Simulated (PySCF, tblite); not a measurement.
# C₂H₉B₂N: geometry, infrared bands, NMR shifts and spin-spin couplings, part 2 of 2

tblite 0.8.0 and PySCF 2.14.0. Atoms count from 0. Earlier steps stand in the parts before.

### Step 5. J couplings: B3LYP/pcJ-1

The job: settings as JSON, then the geometry in Å.

```
{"job": {"kind": "j", "xc": "B3LYP", "basis": "pcJ-1"}, "charge": 0, "multiplicity": 1}
B      2.491505     0.000379     0.758918
N      1.126982     0.093374     0.434266
B      0.512172     0.855251    -0.583805
C     -1.057879     0.830184    -0.808945
C     -1.881609    -0.048629     0.134645
H      2.825065    -0.691532     1.645234
H      3.268276     0.615350     0.138189
H      0.497473    -0.460068     1.001990
H      1.189434     1.518943    -1.271675
H     -1.435243     1.855708    -0.748192
H     -1.258045     0.519671    -1.839243
H     -2.942629     0.017341    -0.101405
H     -1.585619    -1.093149     0.049238
H     -1.750561     0.266729     1.168618
```

With the program's defaults for keys left out, this is: B3LYP/pcJ-1 indirect spin-spin coupling, non-relativistic, gas phase.

Standard output:

```text
coarse grid: 10992 points
cycle   1  E = -186.0773390583  dE =  1.888e-01  |g| = 4.973e-01  |ddm| = 2.747e+00
cycle   2  E = -186.0462724978  dE =  3.107e-02  |g| = 6.287e-01  |ddm| = 8.238e-01
cycle   3  E = -186.1383735218  dE = -9.210e-02  |g| = 8.142e-02  |ddm| = 4.670e-01
cycle   4  E = -186.1396208998  dE = -1.247e-03  |g| = 3.671e-02  |ddm| = 7.369e-02
cycle   5  E = -186.1398965432  dE = -2.756e-04  |g| = 9.090e-03  |ddm| = 2.556e-02
cycle   6  E = -186.1399162073  dE = -1.966e-05  |g| = 1.287e-03  |ddm| = 8.116e-03
cycle   7  E = -186.1399166231  dE = -4.157e-07  |g| = 2.873e-04  |ddm| = 1.297e-03
final grid: 104176 points
cycle   8  E = -186.1743001403  dE = -9.605e-05  |g| = 7.309e-03  |ddm| = 2.386e-02
cycle   9  E = -186.1742898580  dE =  1.028e-05  |g| = 1.002e-02  |ddm| = 1.096e-02
cycle  10  E = -186.1743119695  dE = -2.211e-05  |g| = 9.227e-04  |ddm| = 6.225e-03
cycle  11  E = -186.1743120925  dE = -1.231e-07  |g| = 5.511e-04  |ddm| = 8.704e-04
cycle  12  E = -186.1743121585  dE = -6.600e-08  |g| = 6.441e-05  |ddm| = 3.529e-04
cycle  13  E = -186.1743121596  dE = -1.040e-09  |g| = 1.220e-05  |ddm| = 6.227e-05
cycle  14  E = -186.1743121596  dE = -3.615e-11  |g| = 4.373e-06  |ddm| = 1.382e-05
converged SCF energy = -186.1743121596

Indirect spin-spin couplings (Hz)
  i      j    bonds     total        FC       PSO       DSO        SD
  0 B    1 N    1    -23.114   -25.932     3.066    -0.063    -0.186
  0 B    2 B    2      2.211     1.954     0.248    -0.153     0.163
  0 B    3 C    3      3.819     3.684     0.171    -0.090     0.054
  0 B    5 H    1    133.611   133.854    -1.246     0.527     0.475
  0 B    6 H    1    139.398   139.623    -1.286     0.550     0.511
  0 B    7 H    2     -3.284    -1.925    -0.420    -0.857    -0.082
  0 B    8 H    3      5.036     5.166    -0.001    -0.121    -0.007
  1 N    2 B    1    -23.218   -25.720     2.751    -0.084    -0.165
  1 N    3 C    2     -0.584    -0.782     0.205    -0.001    -0.007
  1 N    4 C    3     -1.722    -1.761     0.048    -0.007    -0.002
  1 N    5 H    2     -1.921    -2.418     0.412     0.105    -0.020
  1 N    6 H    2     -3.879    -4.452     0.483     0.096    -0.006
  1 N    7 H    1    -72.911   -69.796    -2.523    -0.321    -0.272
  1 N    8 H    2     -6.248    -6.741     0.421     0.076    -0.004
  1 N    9 H    3     -1.065    -1.098    -0.074     0.112    -0.005
  1 N   10 H    3     -1.016    -1.048    -0.074     0.111    -0.005
  1 N   11 H    4     -0.370    -0.395    -0.105     0.123     0.007
  2 B    3 C    1     52.559    53.867    -1.947     0.221     0.418
  2 B    4 C    2     -2.210    -2.146    -0.024    -0.014    -0.027
  2 B    5 H    3      7.148     7.202     0.528    -0.567    -0.015
  2 B    6 H    3      5.256     5.357    -0.029    -0.069    -0.003
  2 B    7 H    2     -2.759    -1.515    -0.459    -0.694    -0.092
  2 B    8 H    1    137.672   137.878    -1.507     0.837     0.464
  2 B    9 H    2     -4.634    -4.612    -0.045    -0.132     0.155
  2 B   10 H    2     -4.593    -4.582    -0.037    -0.132     0.158
  2 B   11 H    3      9.119     9.121     0.498    -0.519     0.019
  2 B   12 H    3      1.781     1.935    -0.074    -0.056    -0.025
  2 B   13 H    3      1.903     2.056    -0.081    -0.048    -0.024
  3 C    4 C    1     31.759    31.596     0.008     0.155         -
  3 C    5 H    4      0.670     0.676     0.211    -0.218         -
  3 C    7 H    3      4.404     4.538    -0.208     0.074         -
  3 C    8 H    2     11.327    11.605    -0.154    -0.125         -
  3 C    9 H    1    121.601   119.324     1.548     0.730         -
  3 C   10 H    1    121.572   119.291     1.550     0.730         -
  3 C   11 H    2     -3.733    -3.770     0.295    -0.258         -
  3 C   12 H    2     -2.964    -3.078     0.331    -0.218         -
  3 C   13 H    2     -2.965    -3.079     0.330    -0.216         -
  4 C    6 H    5      0.286     0.300     0.180    -0.194         -
  4 C    8 H    3      4.877     4.909     0.309    -0.341         -
  4 C    9 H    2     -3.649    -3.689     0.265    -0.224         -
  4 C   10 H    2     -3.694    -3.736     0.266    -0.225         -
  4 C   11 H    1    135.076   133.284     1.223     0.569         -
  4 C   12 H    1    129.276   127.359     1.303     0.614         -
  4 C   13 H    1    129.130   127.211     1.304     0.615         -
  5 H    6 H    2     10.771    10.869     2.151    -2.250         -
  5 H    7 H    3      8.454     8.784    -0.034    -0.296         -
  5 H    9 H    5     -0.219    -0.138     0.865    -0.945         -
  5 H   10 H    5     -0.216    -0.135     0.860    -0.941         -
  6 H    7 H    3     13.177    13.545     2.764    -3.132         -
  6 H    8 H    4      0.413     0.433    -0.800     0.779         -
  6 H    9 H    5     -0.225    -0.155     0.626    -0.695         -
  6 H   10 H    5     -0.224    -0.154     0.624    -0.693         -
  6 H   11 H    6      0.266     0.330     0.862    -0.926         -
  7 H    8 H    3     12.310    12.626     2.760    -3.076         -
  7 H    9 H    4     -0.577    -0.457     1.039    -1.159         -
  7 H   10 H    4     -0.576    -0.456     1.023    -1.143         -
  7 H   11 H    5     -0.247    -0.247     0.915    -0.915         -
  7 H   12 H    5     -0.161    -0.325    -2.225     2.389         -
  7 H   13 H    5     -0.164    -0.330    -2.246     2.412         -
  8 H    9 H    3      0.979     1.034     0.363    -0.418         -
  8 H   10 H    3      0.877     0.931     0.383    -0.437         -
  8 H   11 H    4      0.196     0.245     1.366    -1.415         -
  8 H   12 H    4     -0.509    -0.407     1.108    -1.210         -
  8 H   13 H    4     -0.509    -0.408     1.098    -1.200         -
  9 H   10 H    2    -20.856   -21.060     2.375    -2.171         -
  9 H   11 H    3      4.717     4.849     0.386    -0.518         -
  9 H   12 H    3     15.493    15.588     2.808    -2.903         -
  9 H   13 H    3      3.355     3.473     0.511    -0.629         -
 10 H   11 H    3      4.497     4.631     0.417    -0.551         -
 10 H   12 H    3      3.562     3.679     0.488    -0.605         -
 10 H   13 H    3     15.507    15.601     2.809    -2.904         -
 11 H   12 H    2    -14.038   -14.125     2.793    -2.706         -
 11 H   13 H    2    -14.055   -14.142     2.788    -2.702         -
 12 H   13 H    2    -12.098   -12.219     2.772    -2.651         -
```

It took 32 s on 1 thread of Arm Neoverse V1, shared host; peak memory 0.86 GiB.

Couplings of 1 Hz or more, nine at most for each number of bonds, with means over like pairs (isotopes 11B, 13C, 1H, 15N):

```csv
pair,bonds,J (Hz),Fermi contact (Hz),dihedral (°)
B2–H8,1,137.7,137.9,–
B0–H5,1,136.5,136.7,–
C4–H11,1,131.2,129.3,–
C3–H9,1,121.6,119.3,–
N1–H7,1,-72.9,-69.8,–
B2–C3,1,52.6,53.9,–
C3–C4,1,31.8,31.6,–
N1–B2,1,-23.2,-25.7,–
B0–N1,1,-23.1,-25.9,–
H9–H10,2,-20.9,-21.1,–
H11–H12,2,-13.4,-13.5,–
C3–H8,2,11.3,11.6,–
H5–H6,2,10.8,10.9,–
N1–H8,2,-6.2,-6.7,–
B2–H9,2,-4.6,-4.6,–
C4–H9,2,-3.7,-3.7,–
B0–H7,2,-3.3,-1.9,–
C3–H11,2,-3.2,-3.3,–
H7–H8,3,12.3,12.6,180
H5–H7,3,10.8,11.2,–
H9–H11,3,7.9,8.0,–
B2–H5,3,6.2,6.3,–
B0–H8,3,5.0,5.2,0
C4–H8,3,4.9,4.9,-179
C3–H7,3,4.4,4.5,0
B2–H11,3,4.3,4.4,–
B0–C3,3,3.8,3.7,180
```

The spin-dipole term was solved for some atoms only; pairs without it lack that part.

Quadrupole couplings from the field gradients of the same density:

| atom | isotope | eQq/h (MHz) | η |
| --- | --- | --- | --- |
| B0 | 11B | 4.731 | 0.18 |
| B2 | 11B | 4.642 | 0.19 |
| N1 | 14N | 1.399 | 0.56 |

Shifts (PBE0/pcSseg-1, scaled to CDCl3 for protons on carbon, raw for the others) and these couplings together give the proton spectrum at 400 MHz below. H–H couplings in it are scaled by factors fitted to measured ones, so they differ from the table. Couplings to quadrupolar nuclei are left out.

1H NMR δ 7.60 (br s, 1H), 5.86 (br, 1H), 5.53 (br, 2H), 1.34 (m, 2H), 1.11 (t, J = 7.2 Hz, 3H).

### Step 6. Results

What follows sums up all 2 parts.

```
                                                              quantity                             value
                             strongest single infrared mode (GFN2-xTB)             1410 cm⁻¹, 564 km/mol
                                          zero-point energy (GFN2-xTB)                     72.3 kcal/mol
                                13C shifts against TMS (PBE0/pcSseg-1)                     18.8, 8.7 ppm
1H shifts against TMS (PBE0/pcSseg-1, means over atoms taken as alike)  7.60, 5.86, 5.53, 1.31, 1.06 ppm
                           11B shifts against BF3·OEt2 (PBE0/pcSseg-1)                    55.6, 50.2 ppm
                                15N shifts against NH3 (PBE0/pcSseg-1)                         188.4 ppm
                                 surface potential, least and greatest                -0.42 V and 1.43 V
                           largest coupling of the table (B3LYP/pcJ-1)           1J(B,H) B2–H8, 137.7 Hz
```

The optimisation took 114 steps and gained 2.205 eV; among the close pairs (by a distance rule), B0–N1 changed most, from 1.542 to 1.406 Å. All 36 modes are real, so the xTB geometry is a minimum. Unscaled tight-binding wavenumbers are off by several per cent, some by more. Its intensities can rank the bands wrongly. At PBE0/pcSseg-1: Shielding is most anisotropic at N1 (span 338 ppm, paramagnetic term -244 ppm). At PBE0/pcSseg-1, counted by nearest atom on the grid, the HOMO lies on C3 26 %; B2 20 %, the LUMO on B0 35 %; B2 27 %. In the run at B3LYP/pcJ-1, the largest coupling of the table is B2–H8, 137.7 Hz, of which the Fermi-contact term gives 137.9 Hz. Couplings across rotatable bonds belong to this one conformer; where others are populated, the observed values are averages.
